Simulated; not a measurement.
# Mg2Tl: one candidate structure, part 2 of 2

Aim: relax Mg2Tl from this start, MoSi2 (C11b) type (I4/mmm, No. 139), and see where it ends.

DFT PBE, scalar-relativistic, plane waves, PAW. The steps go on from the part before.

## Step 4: Changed: xc_grid 1, xc pbesol, chi_scale 0.1, ecutwfc left out

The input, input.yaml:

```yaml
crystal:
  lattice:
    - [-1.9016578474, 1.9016578474, 5.0501902852]
    - [1.9016578474, -1.9016578474, 5.0501902852]
    - [1.9016578474, 1.9016578474, -5.0501902852]
  atoms:
    - { symbol: Mg, position: [0.6653602104, 0.6653602104, 0.0] }
    - { symbol: Mg, position: [0.3346397896, 0.3346397896, 0.0] }
    - { symbol: Tl, position: [0.0, 0.0, 0.0] }
basis:
  xc_grid: 1
kpoints:
  mp_grid: { grid: [18, 18, 18] }
hamiltonian:
  xc: pbesol
scf:
  occupations: { method: gaussian, width: 0.1 }
  initial_density: { chi_scale: 0.1 }
output:
  forces: true
  eigenvalues: true
  stress: true
```

On the command line:

```bash
$ dft run input.yaml --threads 1 --pin off --max-ram 2560MiB --backend cpu --events-out ev --progress --plain --runs-dir out
```

Log, cut to the lines that bear on the results:

```text
Warning: RAYON_NUM_THREADS=1 ignored (pool sized by the plan → 1); use --threads N
[...]
Pseudopotentials: kind: paw
Pseudopotential: Mg, paw, valence charge 10, recommended cutoff 420 eV (normal), Mg.paw
Pseudopotential: Tl, paw, valence charge 13, recommended cutoff 420 eV (normal), Tl.paw
Functional definition: PBEsol
[...]
Crystal: 3 atoms, lattice volume = 73.052 Å³
Basis set: ecut = 420 eV, 1397 PW (Γ), FFT grids on a1+a3, a2+a3, a3
[...]
Fermi energy:    7.742268 eV
[...]
--- Forces (eV/Å), atoms counted from 1 ---
  atom   1  Mg     0.00000000    -0.00000000    -0.06122386
  atom   2  Mg     0.00000000     0.00000000     0.06122386
  atom   3  Tl     0.00000000     0.00000000     0.00000000
[...]
--- Stress (GPa, compression-positive) ---
       -1.585078       0.000000      -0.000000
        0.000000      -1.585078      -0.000000
       -0.000000      -0.000000      -1.583073
  P = ⅓ Tr σ = -1.5844 GPa (-15.844 kbar)
--- Band table (eV; the first three rows and the last of 480) ---
[... band rows left out ...]
[...]
```

Run time: 31 s. Hardware: 1 thread of Arm Neoverse V1, shared host; peak memory 0.71 GiB.

| run | ending | energy change | pressure (GPa) | gap (eV) | force (eV/Å) | cycles | time |
| --- | --- | --- | --- | --- | --- | --- | --- |
| step 3 | converged | - | 0.0 | 0.00 | 0.00 | - | 3.3 min |
| variant | converged | not comparable | -1.6 | 0.00 | 0.06 | 8 | 31 s |

Total energies don't compare across a change of functional; the pressure goes from 0.0 to -1.6 GPa and the largest force goes from 0.00 to 0.06 eV/Å. The numerical grids changed too.

## Step 5: Second relaxation

The input, input.yaml:

```yaml
crystal:
  lattice:
    - [-1.9016578474, 1.9016578474, 5.0501902852]
    - [1.9016578474, -1.9016578474, 5.0501902852]
    - [1.9016578474, 1.9016578474, -5.0501902852]
  atoms:
    - { symbol: Mg, position: [0.6653602104, 0.6653602104, 0.0] }
    - { symbol: Mg, position: [0.3346397896, 0.3346397896, 0.0] }
    - { symbol: Tl, position: [0.0, 0.0, 0.0] }
basis:
  ecutwfc: 420
kpoints:
  mp_grid: { grid: [18, 18, 18] }
hamiltonian:
  xc: pbe
scf:
  occupations: { method: gaussian, width: 0.1 }
output:
  forces: true
  stress: true
  eigenvalues: true
  write_density: true
  write_potential: true
  elf: true
  volumetric_format: npy
relax:
  adjacent_minimum: "off"
  f_tol: 0.01
  max_steps: 80
  cell: { stress_tol: 0.05 }
```

On the command line:

```bash
$ dft run input.yaml --threads 1 --pin off --max-ram 2560MiB --backend cpu --events-out ev --progress --plain --runs-dir out
```

Log:

```text
Warning: RAYON_NUM_THREADS=1 ignored (pool sized by the plan → 1); use --threads N
[... 9 set-up lines as earlier in the session ...]
Crystal: 3 atoms, lattice volume = 73.052 Å³
Basis set: ecut = 420 eV, 1397 PW (Γ), exchange–correlation on 80×80×80 points (8 copies of the dense FFT grid, shifted against one another)
Bands: 21, of which v1, the nominal top of the filled ones, is band 17 counted from 1 (16 counted from 0)
[... 1 set-up line as earlier in the session ...]
Space group: I4/mmm (ITA 139), of the structure as read, at distance tolerance 4.2e-5 Å
k-points: 480 of 5832
[... 8 set-up lines as earlier in the session ...]
SCF iter   1: F=—  HF=-15291.822282 eV  |F-HF|=—  |Δ(HF+E_count)|=         —  Δρ=1.25e-3  dr2=2.67e-3  ethr=1.77e-3  ⟨swp⟩=5.7  Hψ=45620  notcnv=0
preconditioner: auto → Kerker (q_TF=auto, 2.390 Å⁻¹)  [metal: Δε(μ)=0.009 eV  Ē_g=11.389 eV  σ=0.100 eV  W_gap=0.05  n_scr=14 (ndim 8)  ℏωp=17.9 eV  f_vac=0.000  D(μ)=1.02/eV (n_scr^D=2)]
SCF iter   2: F=—  HF=-15291.820447 eV  |F-HF|=—  |Δ(HF+E_count)|=   1.83e-3  Δρ=8.01e-4  dr2=1.24e-3  ethr=8.08e-6  ⟨swp⟩=2.5  Hψ=19693  notcnv=0
SCF iter   3: F=—  HF=-15291.820103 eV  |F-HF|=—  |Δ(HF+E_count)|=   3.44e-4  Δρ=3.12e-4  dr2=5.26e-5  ethr=3.76e-6  ⟨swp⟩=2.4  Hψ=13585  notcnv=0
SCF iter   4: F=—  HF=-15291.820066 eV  |F-HF|=—  |Δ(HF+E_count)|=   3.76e-5  Δρ=1.18e-4  dr2=9.25e-6  ethr=1.59e-7  ⟨swp⟩=2.0  Hψ=14334  notcnv=0
SCF iter   5: F=—  HF=-15291.820062 eV  |F-HF|=—  |Δ(HF+E_count)|=   4.03e-6  Δρ=3.26e-5  dr2=5.11e-7  ethr=2.80e-8  ⟨swp⟩=2.0  Hψ=17825  notcnv=0
SCF iter   6: F=-15291.820061 eV  HF=-15291.820061 eV  |F-HF|=2.66e-8  |Δ(HF+E_count)|=   2.35e-7  Δρ=6.07e-6  dr2=3.50e-8  ethr=3.03e-10  ⟨swp⟩=9.2  Hψ=67996  notcnv=0
SCF 1 converged in 6 iterations: F = -15291.820061 eV  dr2 = 3.50e-8
relax step   1: F+E_penalty+E_count = -15291.82006142 eV  Δ(F+E_penalty+E_count) = +0.000e0 eV  max|allowed force component| = 8.979e-4 eV/Å  Δτ_max = 0.0000 Å  P = +0.017 GPa  Ω = 73.052 Å³  (6 SCF iters, dr2 threshold 1.00e-7 eV, accepted)
[... 2 set-up lines as earlier in the session ...]
iter 1 solved again at ethr=3.36e-8 eV; its pass at ethr=3.10e-3 eV (dr2=1.11e-5 eV) is discarded
SCF iter   1: F=—  HF=-15291.820062 eV  |F-HF|=—  |Δ(HF+E_count)|=         —  Δρ=6.19e-6  dr2=3.54e-8  ethr=3.36e-8  ⟨swp⟩=3.3  Hψ=74838  notcnv=0
preconditioner: auto → Kerker (q_TF=auto, 2.390 Å⁻¹)  [metal: Δε(μ)=0.008 eV  Ē_g=11.352 eV  σ=0.100 eV  W_gap=0.04  n_scr=14 (ndim 8)  ℏωp=17.9 eV  f_vac=0.000  D(μ)=1.04/eV (n_scr^D=2)]
SCF iter   2: F=—  HF=-15291.820061 eV  |F-HF|=—  |Δ(HF+E_count)|=   2.58e-7  Δρ=3.51e-6  dr2=1.41e-8  ethr=1.07e-10  ⟨swp⟩=2.1  Hψ=17542  notcnv=0
SCF iter   3: F=—  HF=-15291.820061 eV  |F-HF|=—  |Δ(HF+E_count)|=   2.69e-9  Δρ=1.36e-6  dr2=2.14e-9  ethr=4.28e-11  ⟨swp⟩=2.1  Hψ=16768  notcnv=0
SCF iter   4: F=-15291.820061 eV  HF=-15291.820061 eV  |F-HF|=1.82e-12  |Δ(HF+E_count)|=  3.80e-10  Δρ=1.78e-7  dr2=2.25e-11  ethr=1.00e-12  ⟨swp⟩=4.2  Hψ=53220  notcnv=0
SCF 2 converged in 4 iterations: F = -15291.820061 eV  dr2 = 2.25e-11
relax step   2: F+E_penalty+E_count = -15291.82006144 eV  Δ(F+E_penalty+E_count) = -1.225e-8 eV  max|allowed force component| = 9.147e-4 eV/Å  Δτ_max = 0.0000 Å  P = +0.017 GPa  Ω = 73.052 Å³  stress off target by 3.92e-2 GPa  SCF on the basis re-selected at this cell (its energy is not comparable with the rows above)  (4 SCF iters)
basis re-selected at this cell: Δ(F+E_penalty+E_count) = -1.225e-8 eV, ΔP = +0.000 GPa vs the last step (what re-selecting the basis moved, of the pressure what is left beyond the Pulay correction that the steps carried, after the strain that the cell walked since its last selection, with what the two solves' SCF thresholds leave and, on support functions, any second-order correction that the steps lacked; it is no measure of the basis error at this ecutwfc). This SCF's stress stands 3.92e-2 GPa from its target on what of the cell is left free (relax.cell.stress_tol is 5.00e-2 GPa) and its largest allowed force component is 9.15e-4 eV/Å (relax.f_tol is 1.00e-2 eV/Å): within both
SCF converged after 4 iterations
Free energy (F): -15291.820061 eV
Harris-Foulkes:  -15291.820061 eV  (|F-HF|=1.82e-12)
Internal energy: -15291.814869 eV  (E = F + TS)
E sigma→0 (E₀):  -15291.817465 eV
Entropy (-TS):   -0.005192 eV (-1.731 meV/atom)
Fermi energy:    7.845377 eV
--- Per-component energies (eV) ---
  E_band       = -705.644313
  E_kinetic    = 484.077166
  E_local      = -4093.907526  (includes V_loc(G=0)·N_el)
  E_nonlocal   = 508.022292
  E_hartree    = 1471.738898
  E_xc         = -287.679222
  E_vxc        = -215.824990  (∫ρ·V_xc dr)
  E_paw        = -10750.313893  (= ΣΔE_a)
  E_vpaw       = -331.489142  (= ΣTr[D̂ρ^β])
  E_aug_tail   = 0.000028  (compensation charges beyond the density's cutoff)
  E_ewald      = -2623.752612
  E_smearing   = -0.005192  (= −TS)
  E_closure    = -0.000000  (closes the sum)
  Σ components = -15291.820061   (vs F -15291.820061, Δ=0.00e0)
--- Forces (eV/Å), atoms counted from 1 ---
  atom   1  Mg     0.00000000     0.00000000    -0.00091475
  atom   2  Mg     0.00000000     0.00000000     0.00091475
  atom   3  Tl    -0.00000000     0.00000000     0.00000000
  max |Σ_I F_I| component: 1.21e-17 eV/Å
--- Stress (GPa, compression-positive) ---
        0.005970       0.000000       0.000000
        0.000000       0.005970      -0.000000
        0.000000       0.000000       0.039166
  P = ⅓ Tr σ = 0.0170 GPa (0.170 kbar)
--- Band table (eV; the first three rows and the last of 480) ---
  k-point 0: bands = ["-68.5946", "-68.5925", "-35.3530", "-35.3530", "-35.3523", "-35.3436", "-35.3436", "-35.3401", "-3.8296", "-3.7455", "-3.6366", "-3.6366", "-3.6141", "-1.0550", "5.8242", "6.0216", "10.6882", "10.6882", "11.6838", "12.2167", "12.2167"]
  k-point 1: bands = ["-68.5946", "-68.5925", "-35.3531", "-35.3528", "-35.3524", "-35.3438", "-35.3436", "-35.3400", "-3.8196", "-3.7395", "-3.6404", "-3.6398", "-3.6199", "-0.9916", "5.8695", "6.0887", "9.9484", "10.3822", "11.3377", "11.6902", "12.5711"]
  k-point 2: bands = ["-68.5945", "-68.5926", "-35.3533", "-35.3527", "-35.3524", "-35.3442", "-35.3436", "-35.3399", "-3.7903", "-3.7229", "-3.6507", "-3.6489", "-3.6372", "-0.8011", "5.9981", "6.2845", "9.0259", "9.7075", "10.4862", "10.8888", "13.9288"]
  k-point 479: bands = ["-68.5944", "-68.5927", "-35.3534", "-35.3534", "-35.3474", "-35.3450", "-35.3432", "-35.3432", "-3.8315", "-3.7396", "-3.6317", "-3.6317", "-3.6136", "-0.3704", "2.1734", "9.7526", "9.7526", "11.0058", "11.9510", "12.6363", "14.2846"]
--- Relaxed structure (1 steps of the walk, 1 accepted, 1 SCFs on fresh bases) ---
  F+E_penalty+E_count = -15291.82006144 eV   max|allowed force component| = 9.147e-4 eV/Å   (the final SCF, on the basis selected at the relaxed cell)
  cell:  # Å, volume = 73.0521 Å³
    - [-1.9016578474, 1.9016578474, 5.0501902852]
    - [1.9016578474, -1.9016578474, 5.0501902852]
    - [1.9016578474, 1.9016578474, -5.0501902852]
  atoms:
    - { symbol: Mg, position: [0.6653602104, 0.6653602104, 0.0] }
    - { symbol: Mg, position: [0.3346397896, 0.3346397896, 0.0] }
    - { symbol: Tl, position: [0.0, 0.0, 0.0] }
```

Run time: 86 s. Hardware: 1 thread of Arm Neoverse V1, shared host; peak memory 0.82 GiB.

Step by step:

```
step  E - E(step 1) (eV/cell)  largest force component (eV/Å)  pressure (GPa)  volume (Å³)
   1                   0.0000                          0.0009            0.02        73.05
   2                   0.0000                          0.0009            0.02        73.05
```

Step 1 is the start. Step 2 repeats the geometry before it on a plane-wave basis chosen anew for that cell, so its energy need not be comparable with the rows above.

Lengths and angles in the start's conventional setting:

|  | before | after | change |
| --- | --- | --- | --- |
| a (Å) | 3.803 | 3.803 | 0.0 % |
| b (Å) | 3.803 | 3.803 | 0.0 % |
| c (Å) | 10.100 | 10.100 | 0.0 % |
| volume (Å³/atom) | 24.35 | 24.35 | 0.0 % |
| shortest distance (Å) | 3.166 | 3.166 | 0.0 % |
| space group (0.01 Å) | I4/mmm | I4/mmm | same |

Forces and stress were held to the start's 16 operations: a distortion of lower symmetry was not tested.

Axes a, b and c in the maps are those of this run's conventional cell (a, b, c = 3.803, 3.803, 10.100 Å).

Density in a lattice plane of the grid's cell (edges 3.80 and 10.10 Å, at 0.000 of the third edge), which holds Mg and Tl.

Values in e/Å³, 12 rows by 6 columns:
```
 1.33  0.59  0.14  0.08  0.14  0.59
 0.12  0.10  0.08  0.07  0.08  0.10
 0.16  0.11  0.08  0.07  0.08  0.11
28.94  1.53  0.08  0.07  0.08  1.54
 0.30  0.11  0.08  0.08  0.08  0.11
 0.09  0.09  0.09  0.09  0.09  0.09
 0.30  0.11  0.08  0.08  0.08  0.11
28.94  1.54  0.08  0.07  0.08  1.53
 0.16  0.11  0.08  0.07  0.08  0.11
 0.12  0.10  0.08  0.07  0.08  0.10
 1.33  0.59  0.14  0.08  0.14  0.59
 9.12  2.76  0.27  0.09  0.27  2.76
```
Columns run along the first of these edges and rows up along the second, over one cell in 6 and 12 even steps from the bottom left corner. Atoms in the plane (fractional): Mg at (0.00, 0.67), Mg at (0.00, 0.33), Tl at (0.00, 0.00).

ELF in the same plane.

Ten even steps from '0' (0.03) to '9' (0.49):
```
2476434674
7766444667
6666666666
6788888887
0039999930
7813888318
4822666228
5204444402
3465333564
9974323479
3465333564
5204444402
4822666228
7813888318
0039999930
6788888887
6666666666
7766444667
2476434674
0076424670
```
Columns run along the first of these edges and rows up along the second, over one cell in 10 and 20 even steps from the bottom left corner. Atoms in the plane (fractional): Mg at (0.00, 0.67), Mg at (0.00, 0.33), Tl at (0.00, 0.00).

Both are smooth fields of the valence electrons: close to the nuclei they are not physical.

The highest ELF values outside the cores: 0.56 on the Mg–Mg line, 1.6 Å from Mg; 0.49 between the atoms, 1.7 Å from Mg.

## Step 6: Changing settings: mp_grid.grid [12, 12, 12]

input.yaml: that of step 5 with these lines changed.

```diff
@@ -12,3 +12,3 @@
 kpoints:
-  mp_grid: { grid: [18, 18, 18] }
+  mp_grid: { grid: [12, 12, 12] }
 hamiltonian:
@@ -19,8 +19,4 @@
   forces: true
+  eigenvalues: true
   stress: true
-  eigenvalues: true
-  write_density: true
-  write_potential: true
-  elf: true
-  volumetric_format: npy
 relax:
```

On the command line:

```bash
$ dft run input.yaml --threads 1 --pin off --max-ram 2560MiB --backend cpu --events-out ev --progress --plain --runs-dir out
```

Log, cut to the lines that bear on the results:

```text
Warning: RAYON_NUM_THREADS=1 ignored (pool sized by the plan → 1); use --threads N
[...]
[... 4 set-up lines as earlier in the session ...]
[...]
Crystal: 3 atoms, lattice volume = 73.052 Å³
[...]
  cell:  # Å, volume = 73.1496 Å³
    - [-1.9029028805963522, 1.9029028805963522, 5.050316895824499]
    - [1.9029028805963522, -1.9029028805963522, 5.050316895824499]
    - [1.9029028805963522, 1.9029028805963522, -5.050316895824499]
  atoms:
    - { symbol: Mg, position: [0.6654600969972125, 0.6654600969972125, 3.361041419405282e-36] }
    - { symbol: Mg, position: [0.3345399030027876, 0.3345399030027876, 2.218577408165132e-36] }
    - { symbol: Tl, position: [-2.6374053410110973e-37, 5.2748106820221954e-37, 2.637405341011098e-37] }
```

Run time: 32 s. Hardware: 1 thread of Arm Neoverse V1, shared host; peak memory 0.45 GiB.

| run | ending | energy change | pressure (GPa) | gap (eV) | force (eV/Å) | cycles | time |
| --- | --- | --- | --- | --- | --- | --- | --- |
| step 5 | converged | 0 | 0.0 | 0.00 | 0.00 | - | 86 s |
| variant | converged | +0.9 meV/atom | 0.0 | 0.00 | 0.00 | - | 32 s |

Changing the k-point mesh moves the energy by +0.9 meV/atom, and the final volume goes from 73.05 to 73.15 Å³. The energy is not variational in the mesh, so the sign tells nothing.

## Step 7: Results

This closing draws on all 2 parts. Changes of volume or cell count from the first structure of part 1.

Formation energies count from the elements, computed with the same settings in runs not shown here.

```
                          quantity                                                                       value
               cell (conventional)  a = 3.803 Å, b = 3.803 Å, c = 10.100 Å, α = 90.00°, β = 90.00°, γ = 90.00°
                       space group                                                            I4/mmm (No. 139)
                            volume                                                               24.35 Å³/atom
                   gap on the mesh                                                                none (metal)
formation energy from the elements                                                              -0.021 eV/atom
```

What this shows: The space group stayed I4/mmm, and from the first guess the volume went from 22.70 to 24.35 Å³/atom. With -0.02 eV/atom it lies under the elements, which doesn't yet make it stable against other compounds of them. Spin-orbit coupling is left out for Tl.
